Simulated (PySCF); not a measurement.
# C3H7FSi: core binding energies at several levels of theory

How much do the core binding energies of C3H7FSi (`C=CC[SiH2]F`) depend on the level of theory, and what does each level cost?

The runs use PySCF 2.14.0, with density-fitted response routines of our own; the level of theory stands in each step. All values are computed, except where a source is named. Atoms count from 0, in the outputs and in this text.

## 1. The molecule as given

12 atoms, charge 0, multiplicity 1; geometry from: GFN2-xTB. The atoms were then displaced at random by about 0.01 Å, so the start is not that level's minimum.

Bonds of the start (Å): C0–C1 1.33, C1–C2 1.50, C2–Si3 1.87, Si3–F4 1.65, C0–H5 1.07, C0–H6 1.08, C1–H7 1.09, C2–H8 1.11, C2–H9 1.08, Si3–H10 1.44, Si3–H11 1.47.

## 2. Optimising the geometry at PBE0-D3(BJ)/def2-SVP

What the job is given:

```
{"job": {"xc": "PBE0", "basis": "def2-SVP", "d3": "d3bj", "grid": 1, "shake": 0.01, "kind": "geom"}, "charge": 0, "multiplicity": 1}
C      2.024980    -0.007990    -0.551710
C      1.062240    -0.025210     0.372030
C     -0.267960    -0.704400     0.215990
Si    -1.649060     0.540210     0.057190
F     -3.035060    -0.343320    -0.083450
H      1.872870    -0.469800    -1.508740
H      2.946610     0.532820    -0.408510
H      1.238620     0.487610     1.315060
H     -0.429700    -1.331730     1.115360
H     -0.230850    -1.354750    -0.642350
H     -1.619290     1.311270    -1.158520
H     -1.873700     1.337020     1.268630
```

On the command line:

```bash
> OMP_NUM_THREADS=1 python probes_run.py task.json out
```

This one command runs all jobs of the session in turn.

Standard output:

```text
step   0  E = -507.28124654  max force = 0.028471
step   1  E = -507.28487707  max force = 0.016480
step   2  E = -507.28649924  max force = 0.003046
step   3  E = -507.28655963  max force = 0.002288
step   4  E = -507.28665119  max force = 0.001190
step   5  E = -507.28668868  max force = 0.000838
step   6  E = -507.28673552  max force = 0.000542
step   7  E = -507.28680191  max force = 0.000726
step   8  E = -507.28681483  max force = 0.000854
step   9  E = -507.28682258  max force = 0.000601
step  10  E = -507.28684072  max force = 0.000557
step  11  E = -507.28685422  max force = 0.000467
step  12  E = -507.28686175  max force = 0.000447
optimisation converged
```

It took 54 s on 1 thread of Arm Neoverse V1, shared host; peak memory 0.46 GiB.

Along the way:

```
step  energy from step 0 (eV)  largest force component (eV/Å)
   0                   0.0000                          1.4640
   1                  -0.0988                          0.8474
   2                  -0.1429                          0.1566
   3                  -0.1446                          0.1177
   4                  -0.1471                          0.0612
   5                  -0.1481                          0.0431
   6                  -0.1494                          0.0279
   7                  -0.1512                          0.0373
   8                  -0.1515                          0.0439
   9                  -0.1517                          0.0309
  10                  -0.1522                          0.0286
  11                  -0.1526                          0.0240
  12                  -0.1528                          0.0230
```

Close pairs (by a distance rule), those that changed most:

```
   bond  before (Å)  after (Å)  change (Å)
Si3–H10       1.440      1.489      +0.049
  C2–H9       1.078      1.102      +0.025
Si3–H11       1.467      1.490      +0.023
  C0–H5       1.073      1.095      +0.022
 Si3–F4       1.650      1.630      -0.020
  C0–H6       1.078      1.093      +0.014
 C2–Si3       1.866      1.876      +0.010
  C1–H7       1.088      1.097      +0.009
```

The next job starts from the end point, and lists it.

```
                         at the end point                 value
  point group (found at 0.08 Å tolerance)                    C1
rotational constants (GHz, main isotopes)  12.459, 1.777, 1.699
                        dipole moment (D)                  1.52
```

## 3. Core holes by ΔSCF: SCAN, X2C

What the job is given:

```
{"job": {"kind": "xps"}, "charge": 0, "multiplicity": 1}
C      2.154003     0.409069    -0.256777
C      1.380214     0.011532     0.757601
C      0.155886    -0.838056     0.630582
Si    -1.316697     0.298742     0.387333
F     -2.696383    -0.569042     0.413500
H      1.965630     0.083026    -1.285185
H      3.011109     1.066351    -0.092550
H      1.613415     0.374566     1.766285
H     -0.008539    -1.457729     1.526777
H      0.216367    -1.515431    -0.236954
H     -1.226242     0.970539    -0.938705
H     -1.388979     1.305087     1.484253
```

Level: delta-SCF UKS SCAN, pcX-2 on the ionised atom, pcseg-1 elsewhere, spin-free X2C.

Standard output:

```text
ground state, core basis on atom 0 (C), 140 functions
  cycle   1  E = -508.37120749  |g| = 6.30e-01
  cycle   2  E = -508.25536648  |g| = 1.03e+00
  cycle   3  E = -508.45254862  |g| = 1.32e-01
  cycle   4  E = -508.45590100  |g| = 3.72e-02
  cycle   5  E = -508.45622308  |g| = 9.14e-03
  cycle   6  E = -508.45623271  |g| = 7.13e-03
  cycle   7  E = -508.45624572  |g| = 1.11e-03
  cycle   8  E = -508.45624696  |g| = 2.31e-04
  E(ground) = -508.48814825 Eh
hole in C 1s of atom 0
  cycle   1  E = -497.20897286  |g| = 1.50e+00
  cycle   2  E = -496.31790886  |g| = 1.90e+00
  cycle   3  E = -497.69294213  |g| = 4.40e-01
  cycle   4  E = -497.75306995  |g| = 2.72e-01
  cycle   5  E = -497.78666381  |g| = 8.01e-02
  cycle   6  E = -497.78853474  |g| = 3.47e-02
  cycle   7  E = -497.78908713  |g| = 7.72e-03
  cycle   8  E = -497.78912928  |g| = 3.61e-03
  cycle   9  E = -497.78914020  |g| = 2.64e-03
  cycle  10  E = -497.78914848  |g| = 9.91e-04
  cycle  11  E = -497.78914880  |g| = 3.17e-04
  E(ion) = -497.82065933 Eh   <S^2> = 0.7845   hole on atom = 1.000   binding energy = 290.277 eV
ground state, core basis on atom 1 (C), 140 functions
  cycle   1  E = -508.45689955  |g| = 6.23e-02
  cycle   2  E = -508.45613516  |g| = 6.05e-02
  cycle   3  E = -508.45670238  |g| = 3.93e-02
  cycle   4  E = -508.45712340  |g| = 6.20e-03
  cycle   5  E = -508.45713296  |g| = 8.37e-04
  cycle   6  E = -508.45713257  |g| = 3.32e-04
  E(ground) = -508.48899884 Eh
hole in C 1s of atom 1
  cycle   1  E = -497.18951441  |g| = 1.51e+00
  cycle   2  E = -495.92570829  |g| = 2.10e+00
  cycle   3  E = -497.65988786  |g| = 4.84e-01
  cycle   4  E = -497.70214085  |g| = 4.12e-01
  cycle   5  E = -497.75988518  |g| = 1.06e-01
  cycle   6  E = -497.76445661  |g| = 2.76e-02
  cycle   7  E = -497.76486780  |g| = 1.83e-02
  cycle   8  E = -497.76516285  |g| = 8.17e-03
  cycle   9  E = -497.76532471  |g| = 5.28e-03
  cycle  10  E = -497.76544677  |g| = 4.45e-03
  cycle  11  E = -497.76548244  |g| = 2.62e-03
  cycle  12  E = -497.76550531  |g| = 1.04e-03
  cycle  13  E = -497.76550707  |g| = 3.65e-04
  E(ion) = -497.79668551 Eh   <S^2> = 0.8381   hole on atom = 1.000   binding energy = 290.953 eV
ground state, core basis on atom 2 (C), 140 functions
  cycle   1  E = -508.45631666  |g| = 5.91e-02
  cycle   2  E = -508.45610134  |g| = 3.54e-02
  cycle   3  E = -508.45605971  |g| = 3.67e-02
  cycle   4  E = -508.45641247  |g| = 8.49e-03
  cycle   5  E = -508.45643363  |g| = 4.38e-04
  cycle   6  E = -508.45643344  |g| = 9.97e-05
  E(ground) = -508.48848630 Eh
hole in C 1s of atom 2
  cycle   1  E = -497.20228724  |g| = 1.51e+00
  cycle   2  E = -496.41079012  |g| = 1.88e+00
  cycle   3  E = -497.67326875  |g| = 4.57e-01
  cycle   4  E = -497.70181163  |g| = 3.64e-01
  cycle   5  E = -497.77301184  |g| = 5.82e-02
  cycle   6  E = -497.77436095  |g| = 2.06e-02
  cycle   7  E = -497.77455009  |g| = 9.27e-03
  cycle   8  E = -497.77457380  |g| = 5.19e-03
  cycle   9  E = -497.77458777  |g| = 1.35e-03
  cycle  10  E = -497.77459276  |g| = 8.43e-04
  cycle  11  E = -497.77459521  |g| = 6.67e-04
  cycle  12  E = -497.77459841  |g| = 5.46e-04
  cycle  13  E = -497.77460153  |g| = 3.56e-04
  E(ion) = -497.80574089 Eh   <S^2> = 0.7685   hole on atom = 1.000   binding energy = 290.692 eV
ground state, core basis on atom 3 (Si), 151 functions
  cycle   1  E = -508.55761606  |g| = 2.90e-01
  cycle   2  E = -508.55770631  |g| = 4.82e-02
  cycle   3  E = -508.55767846  |g| = 4.02e-02
  cycle   4  E = -508.55793363  |g| = 1.28e-02
  cycle   5  E = -508.55796812  |g| = 2.60e-03
  cycle   6  E = -508.55796923  |g| = 5.66e-04
  cycle   7  E = -508.55797076  |g| = 1.78e-04
  E(ground) = -508.54803313 Eh
hole in Si 1s of atom 3
  cycle   1  E = -439.59756063  |g| = 4.35e+00
  cycle   2  E = -438.69455546  |g| = 2.42e+00
  cycle   3  E = -436.90709304  |g| = 2.01e+00
  cycle   4  E = -440.34713948  |g| = 8.61e-01
  cycle   5  E = -440.61511186  |g| = 2.98e-01
  cycle   6  E = -440.64146686  |g| = 1.19e-01
  cycle   7  E = -440.64694135  |g| = 3.83e-02
  cycle   8  E = -440.64747153  |g| = 2.30e-02
  cycle   9  E = -440.64775807  |g| = 4.07e-03
  cycle  10  E = -440.64776714  |g| = 9.32e-04
  cycle  11  E = -440.64776707  |g| = 5.65e-04
  cycle  12  E = -440.64776857  |g| = 4.03e-04
  E(ion) = -440.64655002 Eh   <S^2> = 0.7523   hole on atom = 1.000   binding energy = 1847.693 eV
hole in Si 2p of atom 3
  cycle   1  E = -504.25839618  |g| = 1.24e+00
  cycle   2  E = -503.54480714  |g| = 1.42e+00
  cycle   3  E = -504.39816552  |g| = 5.23e-01
  cycle   4  E = -504.56749367  |g| = 1.18e-01
  cycle   5  E = -504.56784351  |g| = 1.15e-01
  cycle   6  E = -504.57412707  |g| = 3.69e-02
  cycle   7  E = -504.57485078  |g| = 7.70e-03
  cycle   8  E = -504.57486907  |g| = 5.76e-03
  cycle   9  E = -504.57488226  |g| = 9.96e-04
  cycle  10  E = -504.57488237  |g| = 4.53e-04
  E(ion) = -504.57597318 Eh   <S^2> = 0.7514   hole on atom = 1.003   binding energy = 108.085 eV
  2p3/2 = 107.816 eV   2p1/2 = 108.443 eV
ground state, core basis on atom 4 (F), 140 functions
  cycle   1  E = -508.50122628  |g| = 1.24e-01
  cycle   2  E = -508.50056392  |g| = 8.95e-02
  cycle   3  E = -508.50106576  |g| = 6.85e-02
  cycle   4  E = -508.50167850  |g| = 6.09e-03
  cycle   5  E = -508.50168780  |g| = 7.68e-04
  cycle   6  E = -508.50168905  |g| = 3.91e-04
  E(ground) = -508.53560730 Eh
hole in F 1s of atom 4
  cycle   1  E = -482.16574373  |g| = 2.58e+00
  cycle   2  E = -481.63020012  |g| = 2.28e+00
  cycle   3  E = -482.82273765  |g| = 6.29e-01
  cycle   4  E = -482.95217974  |g| = 3.99e-01
  cycle   5  E = -483.05288459  |g| = 1.17e-01
  cycle   6  E = -483.05679891  |g| = 9.17e-02
  cycle   7  E = -483.06134284  |g| = 6.00e-03
  cycle   8  E = -483.06136062  |g| = 2.90e-03
  cycle   9  E = -483.06136584  |g| = 1.06e-03
  cycle  10  E = -483.06136712  |g| = 5.11e-04
  cycle  11  E = -483.06136757  |g| = 3.65e-04
  E(ion) = -483.10110487 Eh   <S^2> = 0.7569   hole on atom = 1.000   binding energy = 692.108 eV
```

It took 37 s on 1 thread of Arm Neoverse V1, shared host; peak memory 0.48 GiB.

The holes in one table. −ε is the ground-state orbital energy:

```
       hole  stands for                   environment  ΔSCF (eV; 2p as the shell's mean)  −ε (eV)   ⟨S²⟩
  C1s on C0          C0          terminal =CH2 carbon                             290.28    273.7  0.785
  C1s on C1          C1                     alkene CH                             290.95    274.3  0.838
  C1s on C2          C2  allylic sp3 CH2 bonded to Si                             290.69    273.9  0.769
Si1s on Si3         Si3   silicon bonded to C, F, 2 H                            1847.69   1794.3  0.752
Si2p on Si3         Si3   silicon bonded to C, F, 2 H                             108.02     97.0  0.751
  F1s on F4          F4         fluorine bonded to Si                             692.11    666.2  0.757
```

With the spin-orbit splitting: Si3 2p3/2 107.82, 2p1/2 108.44 eV. The table gives each 2p level as the mean over the whole 2p shell (two parts 2p3/2, one part 2p1/2), which differs a little from the single hole in the log.

## 4. X-ray photoelectron lines: B3LYP, X2C

Settings changed since step 3:

```diff
@@ -1,2 +1,2 @@
-{"job": {"kind": "xps"}, "charge": 0, "multiplicity": 1}
+{"job": {"kind": "xps", "xc": "B3LYP"}, "charge": 0, "multiplicity": 1}
 C      2.154003     0.409069    -0.256777
```

With the program's defaults for keys left out, this is: delta-SCF UKS B3LYP, pcX-2 on the ionised atom, pcseg-1 elsewhere, spin-free X2C.

Standard output:

```text
ground state, core basis on atom 0 (C), 140 functions
  cycle   1  E = -508.50310882  |g| = 5.87e-01
  cycle   2  E = -508.42773266  |g| = 8.96e-01
  cycle   3  E = -508.57248372  |g| = 8.95e-02
  cycle   4  E = -508.57401192  |g| = 3.14e-02
  cycle   5  E = -508.57424374  |g| = 7.00e-03
  cycle   6  E = -508.57425395  |g| = 3.67e-03
  cycle   7  E = -508.57425595  |g| = 3.12e-04
  E(ground) = -508.57450174 Eh
hole in C 1s of atom 0
  cycle   1  E = -497.32953517  |g| = 1.51e+00
  cycle   2  E = -496.67876039  |g| = 1.81e+00
  cycle   3  E = -497.84763824  |g| = 3.33e-01
  cycle   4  E = -497.88551872  |g| = 1.69e-01
  cycle   5  E = -497.90039754  |g| = 3.29e-02
  cycle   6  E = -497.90089872  |g| = 6.29e-03
  cycle   7  E = -497.90092574  |g| = 4.09e-03
  cycle   8  E = -497.90093945  |g| = 1.63e-03
  cycle   9  E = -497.90094477  |g| = 9.10e-04
  cycle  10  E = -497.90094566  |g| = 5.05e-04
  cycle  11  E = -497.90094611  |g| = 1.35e-04
  E(ion) = -497.90123070 Eh   <S^2> = 0.7682   hole on atom = 1.000   binding energy = 290.434 eV
ground state, core basis on atom 1 (C), 140 functions
  cycle   1  E = -508.57483258  |g| = 4.38e-02
  cycle   2  E = -508.57469071  |g| = 2.94e-02
  cycle   3  E = -508.57476132  |g| = 2.41e-02
  cycle   4  E = -508.57490813  |g| = 3.31e-03
  cycle   5  E = -508.57491147  |g| = 1.91e-04
  E(ground) = -508.57507958 Eh
hole in C 1s of atom 1
  cycle   1  E = -497.31214160  |g| = 1.52e+00
  cycle   2  E = -496.62357369  |g| = 1.86e+00
  cycle   3  E = -497.80707045  |g| = 3.97e-01
  cycle   4  E = -497.85201378  |g| = 2.22e-01
  cycle   5  E = -497.87708485  |g| = 3.87e-02
  cycle   6  E = -497.87784027  |g| = 1.12e-02
  cycle   7  E = -497.87793050  |g| = 4.46e-03
  cycle   8  E = -497.87797119  |g| = 2.86e-03
  cycle   9  E = -497.87799037  |g| = 1.96e-03
  cycle  10  E = -497.87800040  |g| = 6.60e-04
  cycle  11  E = -497.87800137  |g| = 2.03e-04
  E(ion) = -497.87824247 Eh   <S^2> = 0.7787   hole on atom = 1.000   binding energy = 291.076 eV
ground state, core basis on atom 2 (C), 140 functions
  cycle   1  E = -508.57396824  |g| = 4.20e-02
  cycle   2  E = -508.57395088  |g| = 1.63e-02
  cycle   3  E = -508.57396099  |g| = 1.51e-02
  cycle   4  E = -508.57400981  |g| = 1.76e-03
  cycle   5  E = -508.57400984  |g| = 2.08e-04
  E(ground) = -508.57426646 Eh
hole in C 1s of atom 2
  cycle   1  E = -497.32483042  |g| = 1.52e+00
  cycle   2  E = -496.71552206  |g| = 1.79e+00
  cycle   3  E = -497.83422444  |g| = 3.45e-01
  cycle   4  E = -497.85749048  |g| = 2.51e-01
  cycle   5  E = -497.88887310  |g| = 3.31e-02
  cycle   6  E = -497.88933942  |g| = 9.94e-03
  cycle   7  E = -497.88938958  |g| = 2.64e-03
  cycle   8  E = -497.88939232  |g| = 1.66e-03
  cycle   9  E = -497.88939388  |g| = 5.05e-04
  cycle  10  E = -497.88939374  |g| = 1.37e-04
  E(ion) = -497.88972017 Eh   <S^2> = 0.7597   hole on atom = 1.000   binding energy = 290.741 eV
ground state, core basis on atom 3 (Si), 151 functions
  cycle   1  E = -508.64867824  |g| = 1.68e-01
  cycle   2  E = -508.64883642  |g| = 4.39e-02
  cycle   3  E = -508.64894176  |g| = 2.44e-02
  cycle   4  E = -508.64903335  |g| = 8.01e-03
  cycle   5  E = -508.64904879  |g| = 1.60e-03
  cycle   6  E = -508.64904708  |g| = 2.35e-04
  E(ground) = -508.64870051 Eh
hole in Si 1s of atom 3
  cycle   1  E = -439.72789835  |g| = 4.39e+00
  cycle   2  E = -439.61755463  |g| = 2.19e+00
  cycle   3  E = -440.28369362  |g| = 9.26e-01
  cycle   4  E = -440.74799801  |g| = 2.89e-01
  cycle   5  E = -440.77996718  |g| = 1.75e-01
  cycle   6  E = -440.79419669  |g| = 4.78e-02
  cycle   7  E = -440.79532857  |g| = 1.12e-02
  cycle   8  E = -440.79539774  |g| = 2.35e-03
  cycle   9  E = -440.79539959  |g| = 1.01e-03
  cycle  10  E = -440.79540035  |g| = 3.52e-04
  E(ion) = -440.79504307 Eh   <S^2> = 0.7518   hole on atom = 1.000   binding energy = 1846.392 eV
hole in Si 2p of atom 3
  cycle   1  E = -504.35867285  |g| = 1.23e+00
  cycle   2  E = -504.22881593  |g| = 1.09e+00
  cycle   3  E = -504.62630779  |g| = 3.02e-01
  cycle   4  E = -504.67346159  |g| = 9.47e-02
  cycle   5  E = -504.67621150  |g| = 5.48e-02
  cycle   6  E = -504.67758219  |g| = 1.48e-02
  cycle   7  E = -504.67770168  |g| = 1.89e-03
  cycle   8  E = -504.67770393  |g| = 1.34e-03
  cycle   9  E = -504.67770395  |g| = 3.37e-04
  E(ion) = -504.67735385 Eh   <S^2> = 0.7516   hole on atom = 1.002   binding energy = 108.066 eV
  2p3/2 = 107.797 eV   2p1/2 = 108.420 eV
ground state, core basis on atom 4 (F), 140 functions
  cycle   1  E = -508.62604120  |g| = 8.47e-02
  cycle   2  E = -508.62590279  |g| = 4.93e-02
  cycle   3  E = -508.62605053  |g| = 3.91e-02
  cycle   4  E = -508.62626074  |g| = 3.63e-03
  cycle   5  E = -508.62626410  |g| = 2.87e-04
  E(ground) = -508.62567310 Eh
hole in F 1s of atom 4
  cycle   1  E = -482.30131781  |g| = 2.60e+00
  cycle   2  E = -482.18946713  |g| = 2.15e+00
  cycle   3  E = -483.13686550  |g| = 3.73e-01
  cycle   4  E = -483.16243071  |g| = 2.54e-01
  cycle   5  E = -483.20276721  |g| = 3.59e-02
  cycle   6  E = -483.20307391  |g| = 2.82e-02
  cycle   7  E = -483.20349244  |g| = 2.39e-03
  cycle   8  E = -483.20349623  |g| = 5.19e-04
  cycle   9  E = -483.20349666  |g| = 1.09e-04
  E(ion) = -483.20255643 Eh   <S^2> = 0.7545   hole on atom = 1.000   binding energy = 691.798 eV
```

Run time: 39 s. Hardware: 1 thread of Arm Neoverse V1, shared host; peak memory 0.64 GiB.

Binding energies by hole, beside the orbital energy of the ground state; the difference holds orbital relaxation and, for a density functional, its self-interaction error:

```
       hole  stands for                   environment  ΔSCF (eV; 2p as the shell's mean)  −ε (eV)   ⟨S²⟩
  C1s on C0          C0          terminal =CH2 carbon                             290.43    277.1  0.768
  C1s on C1          C1                     alkene CH                             291.08    277.6  0.779
  C1s on C2          C2  allylic sp3 CH2 bonded to Si                             290.74    277.2  0.760
Si1s on Si3         Si3   silicon bonded to C, F, 2 H                            1846.39   1803.8  0.752
Si2p on Si3         Si3   silicon bonded to C, F, 2 H                             108.00     99.6  0.752
  F1s on F4          F4         fluorine bonded to Si                             691.80    671.6  0.755
```

With the spin-orbit splitting: Si3 2p3/2 107.80, 2p1/2 108.42 eV. The table gives each 2p level as the mean over the whole 2p shell (two parts 2p3/2, one part 2p1/2), which differs a little from the single hole in the log.

(Part 1 of 4 ends here.)
